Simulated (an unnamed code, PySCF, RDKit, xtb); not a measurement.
# C5H6F3P: ranking a sample of isomers

A sample of isomers of C5H6F3P is drawn. Aim: find which of them has the lowest free energy at 298.15 K, then its properties. The sample is small against all isomers, and the most stable one of this formula need not be in it.

The funnel: GFN2-xTB relaxations, single points with a density functional, relaxations at PBE0-D3(BJ)/def2-SVP, harmonic vibrations (at GFN2-xTB), and a last energy at a higher level. All values are calculated.

### 1 Candidates

Isomers were taken from a list of plausible structures; this is a sample, not all of them. That gives 14 candidates.

```tsv
label	SMILES	spin
c095	C[C@@H]1C[P@@]1C(F)=C(F)F	singlet
c108	CCC1=C(C(F)(F)F)[P@H]1	singlet
c140	C=CC[P@H]C(F)=C(F)F	singlet
c300	FC(F)=C(F)[P@H]C1CC1	singlet
c307	C=C[C@@H]1[P@H][C@@H]1C(F)(F)F	singlet
c325	FC(F)=C(F)P1CCC1	singlet
c411	C=C(C)[P@H]C(F)=C(F)F	singlet
c415	CC#C[P@H]CC(F)(F)F	singlet
c607	C=C[P@](C)C(F)=C(F)F	singlet
c726	CC(C)=C=PC(F)(F)F	singlet
c756	C/C=C/P=C/C(F)(F)F	singlet
c800	FC(F)(F)P1CC=CC1	singlet
c900	C=C(C)/P=C\C(F)(F)F	singlet
c939	CC#C[P@](C)C(F)(F)F	singlet
```

Candidates are built by distance geometry, with a force field where one applies, in up to four conformers (letters a to d).

### 2 Search with GFN2-xTB

All 33 starts are relaxed the same way. One of them, c140d (taken from a list of plausible isomers, embedded by distance geometry and MMFF94), in full:

start.xyz reads:

```xyz
15
c140d
C     -1.598376     1.802057     2.034244
C     -2.321042     1.167908     1.155087
C     -2.674479     1.681868    -0.232837
C     -0.124661     1.251515    -1.312498
C      0.884459     0.615411    -0.670853
F      0.133669     2.345285    -1.958119
F      0.661662    -0.547133     0.060847
F      2.106580     1.190071    -0.635842
P     -1.806425     0.526539    -1.344032
H     -1.398894     1.315562     3.038724
H     -1.224987     2.798906     1.902218
H     -2.687157     0.130440     1.383453
H     -2.370998     2.705443    -0.334944
H     -3.756344     1.638287    -0.385246
H     -2.249447     1.144747    -2.522585
```

Launch:

```bash
$ xtb start.xyz --gfn 2 --opt
```

Standard output (excerpt; [...] marks lines left out):

```text
* xtb version 6.7.1
[...]
          :  # basis functions                  48          :
[...]
          :  # electrons                        52          :
[...]
          :  Hamiltonian                  GFN2-xTB          :
[...]
          :  net charge                          0          :
          :  unpaired electrons                  0          :
[...]
   *** convergence criteria satisfied after 12 iterations ***
[...]
   *** GEOMETRY OPTIMIZATION CONVERGED AFTER 21 ITERATIONS ***
[...]
   *** convergence criteria satisfied after 3 iterations ***
[...]
         ::                     SUMMARY                     ::
         :::::::::::::::::::::::::::::::::::::::::::::::::::::
         :: total energy             -30.403790962407 Eh    ::
         :: gradient norm              0.000488484113 Eh/a0 ::
         :: HOMO-LUMO gap              3.925979848844 eV    ::
         ::.................................................::
         :: SCC energy               -30.673192998324 Eh    ::
         :: -> isotropic ES            0.029676036806 Eh    ::
         :: -> anisotropic ES          0.002275738915 Eh    ::
         :: -> anisotropic XC         -0.003731420560 Eh    ::
         :: -> dispersion             -0.012067696723 Eh    ::
         :: repulsion energy           0.269402035917 Eh    ::
         :: add. restraining           0.000000000000 Eh    ::
         :: total charge              -0.000000000000 e     ::
         :::::::::::::::::::::::::::::::::::::::::::::::::::::
[...]
        26        2.0000           -0.4104206             -11.1681 (HOMO)
        27                         -0.2661435              -7.2421 (LUMO)
[...]
          | TOTAL ENERGY              -30.403790962407 Eh   |
          | GRADIENT NORM               0.000488484113 Eh/α |
          | HOMO-LUMO GAP               3.925979848844 eV   |
           -------------------------------------------------
[...]
```

### 3 The minima found

33 of the 33 relaxations converged; 1 ended on a minimum already found. 32 distinct structures remain, the lowest 22 here:

```tsv
label	start	SMILES after	spin	energy (kcal/mol)
c800a	drawn	FC(F)(F)P1CC=CC1	singlet	0.0
c307b	drawn	C=C[C@@H]1[P@H][C@@H]1C(F)(F)F	singlet	20.2
c756a	drawn	C/C=C/P=C/C(F)(F)F	singlet	22.4
c325a	drawn	FC(F)=C(F)P1CCC1	singlet	24.0
c325b	drawn	FC(F)=C(F)P1CCC1	singlet	24.0
c756b	drawn	C/C=C/P=C/C(F)(F)F	singlet	25.0
c415a	drawn	CC#C[P@H]CC(F)(F)F	singlet	25.5
c415b	drawn	CC#C[P@H]CC(F)(F)F	singlet	25.6
c900b	drawn	C=C(C)/P=C\C(F)(F)F	singlet	26.1
c325c	drawn	FC(F)=C(F)P1CCC1	singlet	26.2
c939a	drawn	CC#C[P@](C)C(F)(F)F	singlet	27.0
c095a	drawn	C[C@@H]1C[P@@]1C(F)=C(F)F	singlet	28.5
c726a	drawn	CC(C)=C=PC(F)(F)F	singlet	28.9
c900a	drawn	C=C(C)/P=C\C(F)(F)F	singlet	29.5
c095b	drawn	C[C@@H]1C[P@@]1C(F)=C(F)F	singlet	30.5
c108a	drawn	CCC1=C(C(F)(F)F)[P@H]1	singlet	33.4
c300a	drawn	FC(F)=C(F)[P@H]C1CC1	singlet	33.5
c108b	drawn	CCC1=C(C(F)(F)F)[P@H]1	singlet	33.6
c300c	drawn	FC(F)=C(F)[P@H]C1CC1	singlet	33.7
c300b	drawn	FC(F)=C(F)[P@H]C1CC1	singlet	33.8
c300d	drawn	FC(F)=C(F)[P@H]C1CC1	singlet	34.6
c411b	drawn	C=C(C)[P@H]C(F)=C(F)F	singlet	36.5
```

### 4 Single points on the low minima

A choice of the minima (the low ones first, few conformers of a pattern, up to a cap) and the lowest that fell apart get a single point at r2SCAN-D4/def2-SVP on the tight-binding geometry, and one at HF/STO-3G for comparison. The lowest singlets are also tried as triplets at the same geometry (label ending in t). The first, c800a:

input.yaml reads:

```yaml
crystal:
  periodic: [false, false, false]
  atoms:
    - {symbol: C, position_ang: [1.544710, -0.920033, -1.536997]}
    - {symbol: C, position_ang: [1.482673, 1.195918, 0.262701]}
    - {symbol: C, position_ang: [2.605638, 2.011572, -0.307251]}
    - {symbol: C, position_ang: [2.559433, 2.273854, -1.599730]}
    - {symbol: C, position_ang: [1.389164, 1.728186, -2.364006]}
    - {symbol: F, position_ang: [1.227997, -1.452865, -2.728252]}
    - {symbol: F, position_ang: [2.871370, -0.713339, -1.556720]}
    - {symbol: F, position_ang: [1.323725, -1.866940, -0.610750]}
    - {symbol: P, position_ang: [0.473348, 0.605968, -1.189874]}
    - {symbol: H, position_ang: [0.850290, 1.809615, 0.912070]}
    - {symbol: H, position_ang: [1.834253, 0.348642, 0.858494]}
    - {symbol: H, position_ang: [3.382040, 2.357853, 0.354328]}
    - {symbol: H, position_ang: [3.294249, 2.860990, -2.126363]}
    - {symbol: H, position_ang: [1.687847, 1.184662, -3.264562]}
    - {symbol: H, position_ang: [0.722374, 2.536690, -2.678915]}
basis:
  gaussian:
    orbitals: def2-SVP
hamiltonian:
  xc: {name: r2SCAN}
  dispersion: d4
scf:
  lower_state_search: off
```

Launch:

```bash
$ dft run input.yaml --threads 4 --pin off --max-ram 7830MiB --events-out events.jsonl --progress --plain --runs-dir runs
```

Standard output (excerpt; [...] marks lines left out):

```text
Warning: RAYON_NUM_THREADS=4 ignored (pool sized by the plan → 4); use --threads N
Functional definition: r2SCAN
  name "r2SCAN"
[...]
1789 factors; their error is unknown
[...]
mean field -22701.54808271 eV, -834.2665043776 hartree, gradient 3.8e-6 eV, S^2 0.000000; 0 other end points of the search recorded, 0 dependent functions left out
reference -22701.54809196 eV, -834.2665047177 hartree; 39, 39 occupied and 121, 121 virtual orbitals, 1789 factors
Total energy: -22701.66413654 eV, -834.2707692774 hartree
Checks for a lower state left out: stability, starts, cluster_reference, orbital_swaps, neighbouring_geometries, increment
```

Wall time 2.2 s (4 threads of Arm Neoverse V2, shared host); peak memory 0.23 GiB.

Relative energies in kcal/mol, each column from its lowest structure that stays in one piece:

```tsv
label	SMILES	spin	GFN2-xTB	HF/STO-3G	r2SCAN-D4/def2-SVP
c800a	FC(F)(F)P1CC=CC1	singlet	0.0	0.0	0.0
c307b	C=C[C@@H]1[P@H][C@@H]1C(F)(F)F	singlet	20.2	46.4	14.8
c756a	C/C=C/P=C/C(F)(F)F	singlet	22.4	53.3	15.2
c756b	C/C=C/P=C/C(F)(F)F	singlet	25.0	55.8	19.5
c900a	C=C(C)/P=C\C(F)(F)F	singlet	29.5	62.4	20.4
c900b	C=C(C)/P=C\C(F)(F)F	singlet	26.1	58.6	21.6
c415b	CC#C[P@H]CC(F)(F)F	singlet	25.6	39.7	25.0
c415a	CC#C[P@H]CC(F)(F)F	singlet	25.5	39.9	25.8
c726a	CC(C)=C=PC(F)(F)F	singlet	28.9	54.6	26.6
c939a	CC#C[P@](C)C(F)(F)F	singlet	27.0	35.3	28.7
c095a	C[C@@H]1C[P@@]1C(F)=C(F)F	singlet	28.5	42.9	35.2
c325b	FC(F)=C(F)P1CCC1	singlet	24.0	26.2	37.3
c325a	FC(F)=C(F)P1CCC1	singlet	24.0	26.8	38.4
c756at	C/C=C/P=C/C(F)(F)F	triplet	–	–	70.8
c800at	FC(F)(F)P1CC=CC1	triplet	–	–	96.2
c307bt	C=C[C@@H]1[P@H][C@@H]1C(F)(F)F	triplet	–	–	105.4
```


### 5 Refinement at PBE0-D3(BJ)/def2-SVP

3 candidates are relaxed at PBE0-D3(BJ)/def2-SVP (chosen among the lowest in one piece). The first, c800a:

input.yaml reads:

```yaml
crystal:
  periodic: [false, false, false]
  atoms:
    - symbol: C
      position_ang: [1.544710, -0.920033, -1.536997]
    - symbol: C
      position_ang: [1.482673, 1.195918, 0.262701]
    - symbol: C
      position_ang: [2.605638, 2.011572, -0.307251]
    - symbol: C
      position_ang: [2.559433, 2.273854, -1.599730]
    - symbol: C
      position_ang: [1.389164, 1.728186, -2.364006]
    - symbol: F
      position_ang: [1.227997, -1.452865, -2.728252]
    - symbol: F
      position_ang: [2.871370, -0.713339, -1.556720]
    - symbol: F
      position_ang: [1.323725, -1.866940, -0.610750]
    - symbol: P
      position_ang: [0.473348, 0.605968, -1.189874]
    - symbol: H
      position_ang: [0.850290, 1.809615, 0.912070]
    - symbol: H
      position_ang: [1.834253, 0.348642, 0.858494]
    - symbol: H
      position_ang: [3.382040, 2.357853, 0.354328]
    - symbol: H
      position_ang: [3.294249, 2.860990, -2.126363]
    - symbol: H
      position_ang: [1.687847, 1.184662, -3.264562]
    - symbol: H
      position_ang: [0.722374, 2.536690, -2.678915]
basis:
  gaussian: {orbitals: def2-SVP}
hamiltonian: {xc: {name: PBE0}, dispersion: d3bj}
scf: {lower_state_search: off}
relax: {f_tol: 0.006}
```

Launch:

```bash
$ dft run input.yaml --threads 4 --pin off --max-ram 7830MiB --events-out events.jsonl --progress --plain --runs-dir runs
```

Standard output (excerpt; [...] marks lines left out):

```text
Warning: RAYON_NUM_THREADS=4 ignored (pool sized by the plan → 4); use --threads N
[...]
Functional definition: PBE0
  name "PBE0"
[...]
1762 factors; integrals over basis functions are off by at most 2.9e-4 eV
[...]
mean field -22691.44069499 eV, -833.8950647298 hartree, gradient 2.1e-6 eV, S^2 0.000000; 0 other end points of the search recorded, 0 dependent functions left out
[...]
Atom 11 at     3.362232     2.494543     0.370300 Å, force    -0.000678    -0.002019    -0.001503 eV/Å
Atom 12 at     3.272656     2.992579    -2.089200 Å, force    -0.000409    -0.002803     0.000274 eV/Å
Atom 13 at     1.777716     1.138498    -3.250681 Å, force     0.000302     0.001008     0.001583 eV/Å
Atom 14 at     0.738700     2.483405    -2.780111 Å, force    -0.000418    -0.002330     0.000486 eV/Å
Dipole moment:     0.104395     0.473842     0.091901 e Å
Checks for a lower state left out: stability, starts, cluster_reference, orbital_swaps, neighbouring_geometries, increment
```

Wall time 20 s (4 threads of Arm Neoverse V2, shared host); peak memory 0.47 GiB.

Energy change by step (eV): 0.0000, -0.0415, -0.0485, -0.0488, -0.0506, -0.0511, -0.0511, -0.0512.

After the run. Bond lengths: C2–C3 1.500 Å, C3–C4 1.335 Å, C4–C5 1.500 Å, C1–F6 1.338 Å, C1–F7 1.337 Å, C1–F8 1.338 Å, C1–P9 1.888 Å, C2–P9 1.873 Å, C5–P9 1.873 Å, C2–H10 1.104 Å, C2–H11 1.103 Å, C3–H12 1.094 Å, C4–H13 1.094 Å, C5–H14 1.103 Å, C5–H15 1.104 Å. Some angles: C2–C3–C4 117.2°, C3–C2–P9 106.2°, C3–C4–C5 117.2°, C4–C5–P9 106.2°, F6–C1–F7 106.9°, F6–C1–F8 108.0°, F6–C1–P9 109.8°, F7–C1–F8 106.9°, F7–C1–P9 115.2°, F8–C1–P9 109.8°.

### 6 Ranking at PBE0-D3(BJ)/def2-SVP

```tsv
label	spin	r2SCAN-D4/def2-SVP (kcal/mol)	PBE0-D3(BJ)/def2-SVP, relaxed (kcal/mol)	time
c800a	singlet	0.0	0.0	20 s
c307b	singlet	14.8	15.2	23 s
c756a	singlet	15.2	17.8	18 s
```

c800a: Bond lengths: C2–C3 1.500 Å, C3–C4 1.335 Å, C4–C5 1.500 Å, C1–F6 1.338 Å, C1–F7 1.337 Å, C1–F8 1.338 Å, C1–P9 1.888 Å, C2–P9 1.873 Å, C5–P9 1.873 Å, C2–H10 1.104 Å, C2–H11 1.103 Å, C3–H12 1.094 Å, C4–H13 1.094 Å, C5–H14 1.103 Å, C5–H15 1.104 Å. Some angles: C2–C3–C4 117.2°, C3–C2–P9 106.2°, C3–C4–C5 117.2°, C4–C5–P9 106.2°, F6–C1–F7 106.9°, F6–C1–F8 108.0°, F6–C1–P9 109.8°, F7–C1–F8 106.9°, F7–C1–P9 115.2°, F8–C1–P9 109.8°.

c307b: Bond lengths: C1–C2 1.335 Å, C2–C3 1.476 Å, C3–C4 1.499 Å, C4–C5 1.500 Å, C5–F6 1.334 Å, C5–F7 1.340 Å, C5–F8 1.337 Å, C3–P9 1.891 Å, C4–P9 1.858 Å, C1–H10 1.092 Å, C1–H11 1.095 Å, C2–H12 1.094 Å, C3–H13 1.095 Å, P9–H14 1.428 Å, C4–H15 1.094 Å. Some angles: C1–C2–C3 123.4°, C2–C3–C4 123.0°, C2–C3–P9 118.4°, C4–C3–P9 65.3°, C3–C4–C5 121.8°, C3–C4–P9 67.6°, C5–C4–P9 119.1°, C4–C5–F6 110.6°, C4–C5–F7 112.8°, C4–C5–F8 111.3°.

c756a: Bond lengths: C1–C2 1.487 Å, C2–C3 1.345 Å, C4–C5 1.490 Å, C5–F6 1.340 Å, C5–F7 1.340 Å, C5–F8 1.336 Å, C3–P9 1.798 Å, C4–P9 1.671 Å, C1–H10 1.103 Å, C1–H11 1.103 Å, C1–H12 1.099 Å, C2–H13 1.099 Å, C3–H14 1.098 Å, C4–H15 1.096 Å. Some angles: C1–C2–C3 125.7°, C2–C3–P9 119.9°, C4–C5–F6 111.2°, C4–C5–F7 111.2°, C4–C5–F8 112.7°, F6–C5–F7 106.6°, F6–C5–F8 107.4°, F7–C5–F8 107.4°, C5–C4–P9 122.9°, C3–P9–C4 101.8°.

### 7 Are they minima? Harmonic frequencies

The lowest few in one piece go on as finalists. In this search the thermal terms come from GFN2-xTB at its own nearest minimum. The first, c800a:

start.xyz reads:

```xyz
15
c800a
C      1.495969    -0.960238    -1.542668
C      1.525191     1.183285     0.272646
C      2.595365     2.073335    -0.287185
C      2.547728     2.338184    -1.595206
C      1.428785     1.720225    -2.380716
F      1.144549    -1.460001    -2.733166
F      2.823869    -0.802556    -1.564290
F      1.229370    -1.883970    -0.611899
P      0.505996     0.607724    -1.189557
H      0.875541     1.721589     0.984236
H      1.925445     0.314173     0.821669
H      3.362232     2.494543     0.370300
H      3.272656     2.992579    -2.089200
H      1.777716     1.138498    -3.250681
H      0.738700     2.483405    -2.780111
```

Launch:

```bash
$ xtb start.xyz --gfn 2 --ohess tight
```

Standard output (excerpt; [...] marks lines left out):

```text
[...]
         ::                     SUMMARY                     ::
         :::::::::::::::::::::::::::::::::::::::::::::::::::::
         :: total energy             -30.465698639121 Eh    ::
         :: gradient norm              0.000130550318 Eh/a0 ::
         :: HOMO-LUMO gap              5.092700879057 eV    ::
         ::.................................................::
         :: SCC energy               -30.708858825592 Eh    ::
         :: -> isotropic ES            0.040989414637 Eh    ::
         :: -> anisotropic ES         -0.000379620787 Eh    ::
         :: -> anisotropic XC         -0.007261511424 Eh    ::
         :: -> dispersion             -0.012497211297 Eh    ::
         :: repulsion energy           0.243160186471 Eh    ::
         :: add. restraining           0.000000000000 Eh    ::
         :: total charge              -0.000000000000 e     ::
         :::::::::::::::::::::::::::::::::::::::::::::::::::::
[...]
          | TOTAL ENERGY              -30.465698639122 Eh   |
          | TOTAL ENTHALPY            -30.355621016087 Eh   |
          | TOTAL FREE ENERGY         -30.399836495407 Eh   |
          | GRADIENT NORM               0.000130553064 Eh/α |
[...]
```

### 8 Thermal terms of the finalists

As xtb prints them, at 298.15 K, with its own treatment of low modes:

```tsv
label	SMILES	spin	lowest mode (cm⁻¹)	zero-point (kcal/mol)	G − E (kcal/mol)
c800a	FC(F)(F)P1CC=CC1	singlet	38	62.8	41.3
c307b	C=C[C@@H]1[P@H][C@@H]1C(F)(F)F	singlet	51	61.4	39.4
c756a	C/C=C/P=C/C(F)(F)F	singlet	38	61.7	38.6
```

### 9 Energies at the top level

Single points at CCSD(T)/def2-SVP + MP2/def2-TZVPP - MP2/def2-SVP on the refined geometries decide the order.

c800a, CCSD(T)/def2-SVP:

input.yaml reads:

```yaml
crystal:
  periodic: [false, false, false]
  atoms:
    - {symbol: C, position_ang: [1.495969, -0.960238, -1.542668]}
    - {symbol: C, position_ang: [1.525191, 1.183285, 0.272646]}
    - {symbol: C, position_ang: [2.595365, 2.073335, -0.287185]}
    - {symbol: C, position_ang: [2.547728, 2.338184, -1.595206]}
    - {symbol: C, position_ang: [1.428785, 1.720225, -2.380716]}
    - {symbol: F, position_ang: [1.144549, -1.460001, -2.733166]}
    - {symbol: F, position_ang: [2.823869, -0.802556, -1.564290]}
    - {symbol: F, position_ang: [1.229370, -1.883970, -0.611899]}
    - {symbol: P, position_ang: [0.505996, 0.607724, -1.189557]}
    - {symbol: H, position_ang: [0.875541, 1.721589, 0.984236]}
    - {symbol: H, position_ang: [1.925445, 0.314173, 0.821669]}
    - {symbol: H, position_ang: [3.362232, 2.494543, 0.370300]}
    - {symbol: H, position_ang: [3.272656, 2.992579, -2.089200]}
    - {symbol: H, position_ang: [1.777716, 1.138498, -3.250681]}
    - {symbol: H, position_ang: [0.738700, 2.483405, -2.780111]}
basis:
  gaussian:
    orbitals: def2-SVP
correlation:
  method: ccsd_t
  frozen_orbitals: {C: 1, H: 0, P: 5, F: 1}
```

Launch:

```bash
$ dft run input.yaml --threads 4 --pin off --max-ram 7830MiB --events-out events.jsonl --progress --plain --runs-dir runs
```

Standard output (excerpt; [...] marks lines left out):

```text
Warning: RAYON_NUM_THREADS=4 ignored (pool sized by the plan → 4); use --threads N
Functional definition: HF
  name "HF"
[...]
1595 factors; integrals over basis functions are off by at most 1.2e-3 eV
[...]
mean field -22623.00863650 eV, -831.3802329655 hartree, gradient 1.9e-6 eV, S^2 0.000000; 0 other end points of the search recorded, 0 dependent functions left out
13 core orbitals not correlated: weight in the atoms' cores, before any rotation towards them, 1.000 or more for the frozen orbitals, at most 0.000 for the correlated occupied ones
reference -22623.00863650 eV, -831.3802329655 hartree; 26, 26 occupied and 121, 121 virtual orbitals, 1595 factors
second order -36.21177080 eV of doubles, -0.00000000 eV of singles
cycle   1  -36.76228469 eV  change   -5.5e-1 eV  update   1.3e-1
[...]
cycle   9  -37.84215615 eV  change   -5.5e-6 eV  update   2.0e-5
perturbative correction -1.13415581 eV, -0.0416794572 hartree
Total energy: -22661.98494847 eV, -832.8125860110 hartree
```

Wall time 62 s (4 threads of Arm Neoverse V2, shared host); peak memory 1.8 GiB.

### 10 c800a at MP2/def2-TZVPP

Changes to input.yaml since step 9:

```diff
@@ -20,5 +20,5 @@
   gaussian:
-    orbitals: def2-SVP
+    orbitals: def2-TZVPP
 correlation:
-  method: ccsd_t
+  method: mp2
   frozen_orbitals: {C: 1, H: 0, P: 5, F: 1}
```

Launch:

```bash
$ dft run input.yaml --threads 4 --pin off --max-ram 7830MiB --events-out events.jsonl --progress --plain --runs-dir runs
```

Standard output (excerpt; [...] marks lines left out):

```text
Warning: RAYON_NUM_THREADS=4 ignored (pool sized by the plan → 4); use --threads N
[... 2 set-up lines as earlier in the session ...]
[...]
2316 factors; integrals over basis functions are off by at most 9.3e-4 eV
[...]
mean field -22642.31661559 eV, -832.0897881094 hartree, gradient 1.5e-6 eV, S^2 0.000000; 0 other end points of the search recorded, 0 dependent functions left out
13 core orbitals not correlated: weight in the atoms' cores, before any rotation towards them, 1.000 or more for the frozen orbitals, at most 0.000 for the correlated occupied ones
reference -22642.31661559 eV, -832.0897881094 hartree; 26, 26 occupied and 335, 335 virtual orbitals, 2316 factors
second order -46.26228588 eV of doubles, -0.00000000 eV of singles
Total energy: -22688.57890147 eV, -833.7898957579 hartree
```

Run time: 12 s. Hardware: 4 threads of Arm Neoverse V2, shared host; peak memory 1.6 GiB.

### 11 c307b at CCSD(T)/def2-SVP

input.yaml reads:

```yaml
crystal:
  periodic: [false, false, false]
  atoms:
    - symbol: C
      position_ang: [1.122486, -1.419792, -1.970530]
    - symbol: C
      position_ang: [1.460274, -0.128020, -1.960375]
    - symbol: C
      position_ang: [1.123126, 0.791326, -0.855594]
    - symbol: C
      position_ang: [2.017147, 1.917133, -0.429482]
    - symbol: C
      position_ang: [3.351359, 2.153784, -1.072673]
    - symbol: F
      position_ang: [3.887895, 3.294440, -0.634618]
    - symbol: F
      position_ang: [3.277811, 2.232994, -2.407983]
    - symbol: F
      position_ang: [4.211194, 1.171589, -0.782835]
    - symbol: P
      position_ang: [0.481362, 2.516673, -1.286512]
    - symbol: H
      position_ang: [1.382897, -2.064594, -2.812745]
    - symbol: H
      position_ang: [0.576647, -1.877456, -1.139510]
    - symbol: H
      position_ang: [2.007919, 0.292720, -2.808871]
    - symbol: H
      position_ang: [0.597239, 0.305853, -0.027457]
    - symbol: H
      position_ang: [-0.258609, 2.688164, -0.076746]
    - symbol: H
      position_ang: [2.085700, 2.088972, 0.648475]
basis:
  gaussian:
    orbitals: def2-SVP
correlation:
  method: ccsd_t
  frozen_orbitals: {C: 1, H: 0, P: 5, F: 1}
```

Launch:

```bash
$ dft run input.yaml --threads 4 --pin off --max-ram 7830MiB --events-out events.jsonl --progress --plain --runs-dir runs
```

Standard output (excerpt; [...] marks lines left out):

```text
Warning: RAYON_NUM_THREADS=4 ignored (pool sized by the plan → 4); use --threads N
[... 2 set-up lines as earlier in the session ...]
[...]
1589 factors; integrals over basis functions are off by at most 1.4e-3 eV
[...]
mean field -22622.41512421 eV, -831.3584217911 hartree, gradient 1.9e-6 eV, S^2 0.000000; 0 other end points of the search recorded, 0 dependent functions left out; unrestricted orbitals would lower it
13 core orbitals not correlated: weight in the atoms' cores, before any rotation towards them, 1.000 or more for the frozen orbitals, at most 0.000 for the correlated occupied ones
reference -22622.41512421 eV, -831.3584217911 hartree; 26, 26 occupied and 121, 121 virtual orbitals, 1589 factors
second order -36.26548600 eV of doubles, -0.00000000 eV of singles
cycle   1  -36.78719002 eV  change   -5.2e-1 eV  update   1.3e-1
[...]
cycle   9  -37.88747963 eV  change   -8.0e-6 eV  update   2.6e-5
perturbative correction -1.14200592 eV, -0.0419679436 hartree
Total energy: -22661.44460977 eV, -832.7927289302 hartree
```

Run time: 60 s. Hardware: 4 threads of Arm Neoverse V2, shared host; peak memory 1.8 GiB.

For c307b, c756a the log finds that unrestricted Hartree-Fock orbitals lie lower, a sign to watch the closed-shell reference there.

[end of part 1 of 2]
